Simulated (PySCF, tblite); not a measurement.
# C₃H₃Cl₄NSSi, a complex of two parts: infrared bands, interaction energy, NMR shifts and electronic excitations, part 4 of 4

tblite 0.8.0 and PySCF 2.14.0. Atoms count from 0, parts from 1. Earlier steps stand in the parts before.

## Step 9: Nuclear shieldings: B3LYP/cc-pVDZ in benzene

What the job is given:

```
{"job": {"kind": "nmr", "xc": "B3LYP", "basis": "cc-pVDZ", "pop": true, "solvent": "benzene"}, "charge": 0, "multiplicity": 1, "parts": [{"atoms": "0-4", "charge": 0, "multiplicity": 1}, {"atoms": "5-12", "charge": 0, "multiplicity": 1}]}
Cl     0.736620     1.202585    -1.604921
Si     0.080127     0.024120    -0.100873
Cl     1.355126    -1.512293     0.115921
Cl    -1.765783    -0.619115    -0.555664
Cl     0.029187     1.127349     1.587823
C     -2.228639    -1.692193     2.834005
C     -2.361982    -1.551573     4.178471
S     -0.822103    -1.618244     4.939084
C     -0.120208    -1.834657     3.370607
N     -0.956981    -1.849533     2.399113
H     -3.027646    -1.687655     2.115868
H     -3.252753    -1.410918     4.755435
H      0.938710    -1.944403     3.249364
```

Method: GIAO B3LYP/cc-pVDZ NMR shielding, non-relativistic, IEF-PCM benzene.

The program printed:

```text
coarse grid: 15928 points
cycle   1  E = -2699.5193845317  dE =  1.751e+00  |g| = 5.479e-01  |ddm| = 7.151e+00
cycle   2  E = -2699.4295631429  dE =  8.982e-02  |g| = 8.066e-01  |ddm| = 3.308e+00
cycle   3  E = -2699.6021604371  dE = -1.726e-01  |g| = 1.221e-01  |ddm| = 1.832e+00
cycle   4  E = -2699.6052633054  dE = -3.103e-03  |g| = 5.019e-02  |ddm| = 2.586e-01
cycle   5  E = -2699.6058576241  dE = -5.943e-04  |g| = 1.260e-02  |ddm| = 9.717e-02
cycle   6  E = -2699.6058978193  dE = -4.020e-05  |g| = 3.741e-03  |ddm| = 2.832e-02
cycle   7  E = -2699.6059011658  dE = -3.346e-06  |g| = 1.412e-03  |ddm| = 7.445e-03
final grid: 131392 points
cycle   8  E = -2699.6450054130  dE = -1.523e-05  |g| = 6.415e-03  |ddm| = 4.861e-02
cycle   9  E = -2699.6449853765  dE =  2.004e-05  |g| = 1.062e-02  |ddm| = 2.951e-02
cycle  10  E = -2699.6450160287  dE = -3.065e-05  |g| = 1.628e-03  |ddm| = 1.850e-02
cycle  11  E = -2699.6450167167  dE = -6.880e-07  |g| = 3.492e-04  |ddm| = 3.111e-03
cycle  12  E = -2699.6450167462  dE = -2.946e-08  |g| = 6.575e-05  |ddm| = 6.214e-04
cycle  13  E = -2699.6450167471  dE = -9.413e-10  |g| = 2.932e-05  |ddm| = 1.571e-04
converged SCF energy = -2699.6450167471

GIAO shielding tensors (ppm)
atom      isotropic    diamagn.    paramagn.     s11        s22        s33       span
  0 Cl     795.288    1149.392    -354.104    707.025    709.190    969.650    262.624
  1 Si     400.228     883.629    -483.401    396.872    399.881    403.930      7.058
  2 Cl     800.260    1150.809    -350.549    712.787    717.632    970.360    257.573
  3 Cl     799.974    1151.194    -351.220    715.739    719.011    965.171    249.431
  4 Cl     788.801    1152.287    -363.485    697.792    711.943    956.669    258.877
  5 C       57.771     252.561    -194.791    -16.811     59.521    130.601    147.412
  6 C       71.754     255.901    -184.146     -9.763     71.993    153.033    162.797
  7 S      289.181    1058.231    -769.050     81.705    339.980    445.859    364.154
  8 C       43.233     253.252    -210.020    -36.693     42.321    124.069    160.762
  9 N      -60.367     317.925    -378.292   -336.338    -83.755    238.990    575.328
 10 H       23.882      32.673      -8.791     19.513     22.878     29.253      9.740
 11 H       24.560      28.028      -3.468     21.659     25.125     26.897      5.238
 12 H       23.306      33.346     -10.040     18.937     21.947     29.034     10.097

== part 1 alone, relaxed ==
coarse grid: 8120 points
cycle   1  E = -2130.4833668685  dE =  7.452e-01  |g| = 4.618e-01  |ddm| = 4.201e+00
cycle   2  E = -2130.4295790878  dE =  5.379e-02  |g| = 6.421e-01  |ddm| = 3.047e+00
cycle   3  E = -2130.5461996431  dE = -1.166e-01  |g| = 5.192e-02  |ddm| = 1.716e+00
cycle   4  E = -2130.5469331670  dE = -7.335e-04  |g| = 7.402e-03  |ddm| = 1.314e-01
cycle   5  E = -2130.5469490030  dE = -1.584e-05  |g| = 5.518e-04  |ddm| = 2.198e-02
cycle   6  E = -2130.5469490896  dE = -8.664e-08  |g| = 6.856e-05  |ddm| = 2.365e-03
final grid: 58912 points
cycle   7  E = -2130.5698504493  dE = -2.387e-06  |g| = 3.003e-03  |ddm| = 2.700e-02
cycle   8  E = -2130.5698494291  dE =  1.020e-06  |g| = 3.529e-03  |ddm| = 1.630e-02
cycle   9  E = -2130.5698528847  dE = -3.456e-06  |g| = 4.694e-04  |ddm| = 9.421e-03
cycle  10  E = -2130.5698529486  dE = -6.391e-08  |g| = 1.845e-05  |ddm| = 1.116e-03
cycle  11  E = -2130.5698529487  dE = -1.191e-10  |g| = 5.819e-06  |ddm| = 7.946e-05
converged SCF energy = -2130.5698529487

GIAO shielding tensors (ppm)
atom      isotropic    diamagn.    paramagn.     s11        s22        s33       span
  0 Cl     796.664    1147.978    -351.314    709.344    709.802    970.847    261.503
  1 Si     400.662     880.770    -480.108    400.534    400.629    400.823      0.289
  2 Cl     796.595    1147.980    -351.385    709.335    709.643    970.807    261.472
  3 Cl     796.678    1147.973    -351.295    709.280    709.648    971.106    261.826
  4 Cl     796.445    1147.980    -351.535    709.126    709.375    970.833    261.708

== part 2 alone, relaxed ==
coarse grid: 7808 points
cycle   1  E = -569.0336654114  dE =  9.703e-01  |g| = 3.213e-01  |ddm| = 5.768e+00
cycle   2  E = -568.9802006972  dE =  5.346e-02  |g| = 5.664e-01  |ddm| = 1.353e+00
cycle   3  E = -569.0604170422  dE = -8.022e-02  |g| = 6.189e-02  |ddm| = 8.347e-01
cycle   4  E = -569.0612556433  dE = -8.386e-04  |g| = 2.614e-02  |ddm| = 1.495e-01
cycle   5  E = -569.0614087065  dE = -1.531e-04  |g| = 9.038e-03  |ddm| = 4.807e-02
cycle   6  E = -569.0614284486  dE = -1.974e-05  |g| = 2.982e-03  |ddm| = 1.844e-02
cycle   7  E = -569.0614306826  dE = -2.234e-06  |g| = 8.482e-04  |ddm| = 5.286e-03
final grid: 72480 points
cycle   8  E = -569.0779964060  dE = -1.050e-05  |g| = 4.558e-03  |ddm| = 3.324e-02
cycle   9  E = -569.0779876450  dE =  8.761e-06  |g| = 7.193e-03  |ddm| = 1.961e-02
cycle  10  E = -569.0780018842  dE = -1.424e-05  |g| = 1.015e-03  |ddm| = 1.242e-02
cycle  11  E = -569.0780021516  dE = -2.674e-07  |g| = 2.597e-04  |ddm| = 1.892e-03
cycle  12  E = -569.0780021676  dE = -1.599e-08  |g| = 4.807e-05  |ddm| = 4.445e-04
cycle  13  E = -569.0780021682  dE = -6.087e-10  |g| = 1.329e-05  |ddm| = 1.317e-04
converged SCF energy = -569.0780021682

GIAO shielding tensors (ppm)
atom      isotropic    diamagn.    paramagn.     s11        s22        s33       span
  0 C       58.577     254.202    -195.625    -13.652     60.043    129.340    142.992
  1 C       71.719     256.238    -184.520    -11.320     72.288    154.188    165.508
  2 S      291.860    1059.565    -767.705     77.382    344.814    453.384    376.002
  3 C       45.626     257.769    -212.143    -30.545     45.570    121.853    152.398
  4 N      -56.029     328.036    -384.065   -329.449    -84.824    246.186    575.635
  5 H       23.961      31.256      -7.294     20.799     23.179     27.907      7.108
  6 H       24.588      31.688      -7.101     22.169     24.210     27.384      5.215
  7 H       23.435      30.927      -7.492     20.277     22.062     27.966      7.689
```

Wall time 49 s (1 thread of Intel Xeon Platinum 8488C, shared host); peak memory 1.1 GiB.

In short: σ C8 43.2, C5 57.8, C6 71.8, Cl4 789, H12 23.31, H10 23.88 ppm.

## Step 10: Counterpoise and decomposition: minimum 2 of the search, PBE0-D3(BJ)/def2-SVP

What the job is given:

```
{"job": {"kind": "inter", "xc": "PBE0", "basis": "def2-SVP", "disp": "d3bj"}, "charge": 0, "multiplicity": 1, "parts": [{"atoms": "0-4", "charge": 0, "multiplicity": 1}, {"atoms": "5-12", "charge": 0, "multiplicity": 1}]}
Cl     0.360503     1.251648    -1.176810
Si     0.069687    -0.178892     0.210526
Cl     1.607199    -1.480446     0.145136
Cl    -1.645089    -1.157722    -0.196786
Cl    -0.046174     0.650075     2.040423
C     -1.799675    -2.244026     3.857565
C     -2.060422    -3.160984     2.888986
S     -0.593253    -3.748776     2.213865
C      0.257350    -2.695135     3.301486
N     -0.487256    -1.995460     4.072921
H     -2.533273    -1.721722     4.444112
H     -3.006127    -3.520625     2.538474
H      1.327738    -2.654194     3.299824
```

Method: PBE0-D3(BJ)/def2-SVP interaction energy, counterpoise and uncorrected, gas phase.

The program printed:

```text
part 1, own basis, geometry of the cluster
coarse grid: 8120 points
cycle   1  E = -2128.8321989666  dE =  6.476e-01  |g| = 4.459e-01  |ddm| = 2.567e+00
cycle   2  E = -2128.7838068663  dE =  4.839e-02  |g| = 6.207e-01  |ddm| = 1.258e+00
cycle   3  E = -2128.8893270981  dE = -1.055e-01  |g| = 3.799e-02  |ddm| = 7.362e-01
cycle   4  E = -2128.8896834197  dE = -3.563e-04  |g| = 5.985e-03  |ddm| = 4.235e-02
cycle   5  E = -2128.8896924359  dE = -9.016e-06  |g| = 4.634e-04  |ddm| = 7.916e-03
final grid: 58912 points
cycle   6  E = -2129.1041708233  dE = -7.643e-06  |g| = 2.061e-03  |ddm| = 9.397e-03
cycle   7  E = -2129.1041710500  dE = -2.267e-07  |g| = 1.807e-03  |ddm| = 4.988e-03
cycle   8  E = -2129.1041718278  dE = -7.778e-07  |g| = 4.034e-04  |ddm| = 2.490e-03
cycle   9  E = -2129.1041718744  dE = -4.662e-08  |g| = 3.099e-05  |ddm| = 4.717e-04
cycle  10  E = -2129.1041718746  dE = -2.092e-10  |g| = 1.297e-05  |ddm| = 5.150e-05
converged SCF energy = -2129.1041718746

part 2, own basis, geometry of the cluster
coarse grid: 7808 points
cycle   1  E = -568.3812147950  dE =  9.410e-01  |g| = 2.974e-01  |ddm| = 3.287e+00
cycle   2  E = -568.3339668053  dE =  4.725e-02  |g| = 5.316e-01  |ddm| = 8.774e-01
cycle   3  E = -568.4046698390  dE = -7.070e-02  |g| = 4.941e-02  |ddm| = 5.980e-01
cycle   4  E = -568.4051550266  dE = -4.852e-04  |g| = 2.422e-02  |ddm| = 7.404e-02
cycle   5  E = -568.4052845505  dE = -1.295e-04  |g| = 9.586e-03  |ddm| = 3.068e-02
cycle   6  E = -568.4053075570  dE = -2.301e-05  |g| = 3.012e-03  |ddm| = 1.213e-02
cycle   7  E = -568.4053099809  dE = -2.424e-06  |g| = 5.782e-04  |ddm| = 3.612e-03
final grid: 72480 points
cycle   8  E = -568.4629584726  dE = -5.787e-06  |g| = 8.487e-03  |ddm| = 2.125e-02
cycle   9  E = -568.4629222363  dE =  3.624e-05  |g| = 1.399e-02  |ddm| = 2.565e-02
cycle  10  E = -568.4629777677  dE = -5.553e-05  |g| = 1.826e-03  |ddm| = 1.778e-02
cycle  11  E = -568.4629785892  dE = -8.216e-07  |g| = 2.400e-04  |ddm| = 1.799e-03
cycle  12  E = -568.4629786046  dE = -1.536e-08  |g| = 3.899e-05  |ddm| = 3.355e-04
cycle  13  E = -568.4629786047  dE = -1.036e-10  |g| = 3.423e-05  |ddm| = 7.769e-05
cycle  14  E = -568.4629786050  dE = -3.328e-10  |g| = 4.570e-06  |ddm| = 3.764e-05
converged SCF energy = -568.4629786050

part 1, own basis, relaxed alone: E = -2129.1041857881 (as before)

part 2, own basis, relaxed alone: E = -568.4629777492 (as before)

cluster
final grid: 131392 points
cycle   1  E = -2697.5680622696  dE = -4.240e-03  |g| = 1.388e-02  |ddm| = 4.498e-01
cycle   2  E = -2697.5680694915  dE = -7.222e-06  |g| = 1.455e-02  |ddm| = 4.411e-02
cycle   3  E = -2697.5681225049  dE = -5.301e-05  |g| = 4.680e-03  |ddm| = 2.145e-02
cycle   4  E = -2697.5681276375  dE = -5.133e-06  |g| = 1.187e-03  |ddm| = 5.894e-03
cycle   5  E = -2697.5681279813  dE = -3.438e-07  |g| = 3.480e-04  |ddm| = 1.723e-03
cycle   6  E = -2697.5681280067  dE = -2.540e-08  |g| = 1.600e-04  |ddm| = 5.167e-04
cycle   7  E = -2697.5681280140  dE = -7.279e-09  |g| = 1.663e-05  |ddm| = 1.887e-04
cycle   8  E = -2697.5681280140  dE = -8.185e-11  |g| = 6.203e-06  |ddm| = 2.951e-05
converged SCF energy = -2697.5681280140

part 1 in the basis of the cluster
final grid: 131392 points
cycle   1  E = -2129.1071160765  dE = -2.943e-03  |g| = 7.177e-03  |ddm| = 3.179e-01
cycle   2  E = -2129.1071413479  dE = -2.527e-05  |g| = 2.960e-03  |ddm| = 2.050e-02
cycle   3  E = -2129.1071434382  dE = -2.090e-06  |g| = 1.059e-03  |ddm| = 4.913e-03
cycle   4  E = -2129.1071436927  dE = -2.545e-07  |g| = 4.809e-04  |ddm| = 1.659e-03
cycle   5  E = -2129.1071437560  dE = -6.333e-08  |g| = 4.722e-05  |ddm| = 5.983e-04
cycle   6  E = -2129.1071437566  dE = -6.412e-10  |g| = 8.851e-06  |ddm| = 7.026e-05
converged SCF energy = -2129.1071437566

part 2 in the basis of the cluster
final grid: 131392 points
cycle   1  E = -568.4642018974  dE = -1.220e-03  |g| = 4.181e-03  |ddm| = 1.304e-01
cycle   2  E = -568.4642124842  dE = -1.059e-05  |g| = 2.045e-03  |ddm| = 1.113e-02
cycle   3  E = -568.4642133528  dE = -8.686e-07  |g| = 1.097e-03  |ddm| = 3.335e-03
cycle   4  E = -568.4642135595  dE = -2.066e-07  |g| = 5.823e-04  |ddm| = 1.460e-03
cycle   5  E = -568.4642136431  dE = -8.361e-08  |g| = 7.598e-05  |ddm| = 6.799e-04
cycle   6  E = -568.4642136444  dE = -1.376e-09  |g| = 2.443e-05  |ddm| = 9.512e-05
cycle   7  E = -568.4642136446  dE = -1.476e-10  |g| = 6.220e-06  |ddm| = 2.812e-05
converged SCF energy = -568.4642136446

Interaction energy (kcal/mol)
  counterpoise       -2.094
  uncorrected        -4.732
  dispersion part    -4.121
  deformation         0.008
  binding            -2.086

Decomposition of the uncorrected value (kcal/mol)
  electrostatic      -0.980
  Pauli               3.071
  orbital            -2.702
  dispersion         -4.121

Charge of each part in the cluster: 0.000 -0.000
```

Run time: 39 s. Hardware: 1 thread of Intel Xeon Platinum 8488C, shared host; peak memory 0.64 GiB.

In short: -2.09 kcal/mol with counterpoise, basis-set superposition error 2.64.

## Step 11: Comparing the runs

Energies in kcal/mol, with wall time:

```tsv
run	counterpoise	BSSE	electrostatic	Pauli	orbital	dispersion	time
PBE0-D3(BJ)/def2-SVP	-2.59	3.24	-3.55	5.75	-4.26	-3.77	45 s
B3LYP-D4/def2-SVP	-3.26	3.79	-3.56	7.59	-4.57	-6.51	47 s
HF-D3(BJ)/6-31++G**	-4.57	0.99	-7.53	11.76	-2.31	-7.48	22 s
minimum 2 of the search, PBE0-D3(BJ)/def2-SVP	-2.09	2.64	-0.98	3.07	-2.70	-4.12	39 s
```

## Step 12: Comparing the runs: NMR shifts

Isotropic shieldings (ppm) of some atoms, chosen among heavy atoms and hydrogens apart, with basis size and wall time:

```tsv
run	H10	H11	Cl0	Cl3	Cl2	Si1	S7	functions	time
PBE0/pcSseg-1	23.54	24.43	759	766	766	338.2	225	227	66 s
B3LYP/cc-pVDZ in benzene	23.88	24.56	795	800	800	400.2	289	179	49 s
```

## Step 13: What came out

This closing draws on all 4 parts.

| quantity | value |
| --- | --- |
| binding energy (GFN2-xTB) | -4.62 kcal/mol |
| strongest single infrared mode (GFN2-xTB) | 1520 cm⁻¹ |
| interaction energy, counterpoise (PBE0-D3(BJ)/def2-SVP) | -2.59 kcal/mol |
| superposition error | 3.24 kcal/mol |
| binding energy (with deformation) | -2.41 kcal/mol |
| ΔG of binding, 298 K, 1 atm (xTB thermal terms) | +8.8 kcal/mol |
| $^{13}$C shifts against TMS (PBE0/pcSseg-1) | 159.0, 146.9, 128.2 ppm |
| $^{1}$H shifts against TMS (PBE0/pcSseg-1) | 8.52, 8.17, 7.28 ppm |
| $^{35}$Cl shifts against HCl (PBE0/pcSseg-1) | 195, 191, 184, 184 ppm |
| $^{29}$Si shifts against TMS (PBE0/pcSseg-1) | 10.9 ppm |
| $^{33}$S shifts against CS2 (PBE0/pcSseg-1) | 278 ppm |
| $^{15}$N shifts against NH3 (PBE0/pcSseg-1) | 359.7 ppm |
| largest proton shift on binding | H12, +0.12 ppm |
| lowest singlet (CAM-B3LYP/def2-SVP) | 5.54 eV (224 nm), f = 0.001 |
| brightest single state of those computed | state 2, 5.97 eV, f = 0.109 |
| lowest triplet | 3.93 eV |
| range of the interaction energy over the runs of this table | -4.57 to -2.09 kcal/mol |
| range of the shielding of S7 | 225 to 289 ppm |

**Reading.** In the structure that the search hands on, at its xTB geometry, the leading contact, judged by the atoms' radii, is Si1···N9 (tetrel bond, 3.29 Å). No mode is clearly imaginary at GFN2-xTB; the softest is at -8 cm⁻¹, numerical noise about zero. Of the attraction, orbital 37 %, dispersion 33 %, electrostatic 31 %; Pauli repulsion takes back 5.75 kcal/mol. The terms sum to the uncorrected energy, so the orbital term holds the superposition error. The superposition error is 125 % of the corrected value, so this basis is small for the task. With harmonic xTB thermal terms the free energy of binding in the gas phase is about +8.8 kcal/mol; soft modes make that rough. The geometry is that of tight binding, not a minimum at this level, so the binding values are rough. A part with a negative deformation was relaxed at another level. On binding (GIAO PBE0/pcSseg-1 NMR shielding, non-relativistic, gas phase), H12 moves most among the protons, 0.12 ppm downfield. The interaction energy runs from -4.57 (HF-D3(BJ)/6-31++G**) to -2.09 kcal/mol (minimum 2 of the search, PBE0-D3(BJ)/def2-SVP).
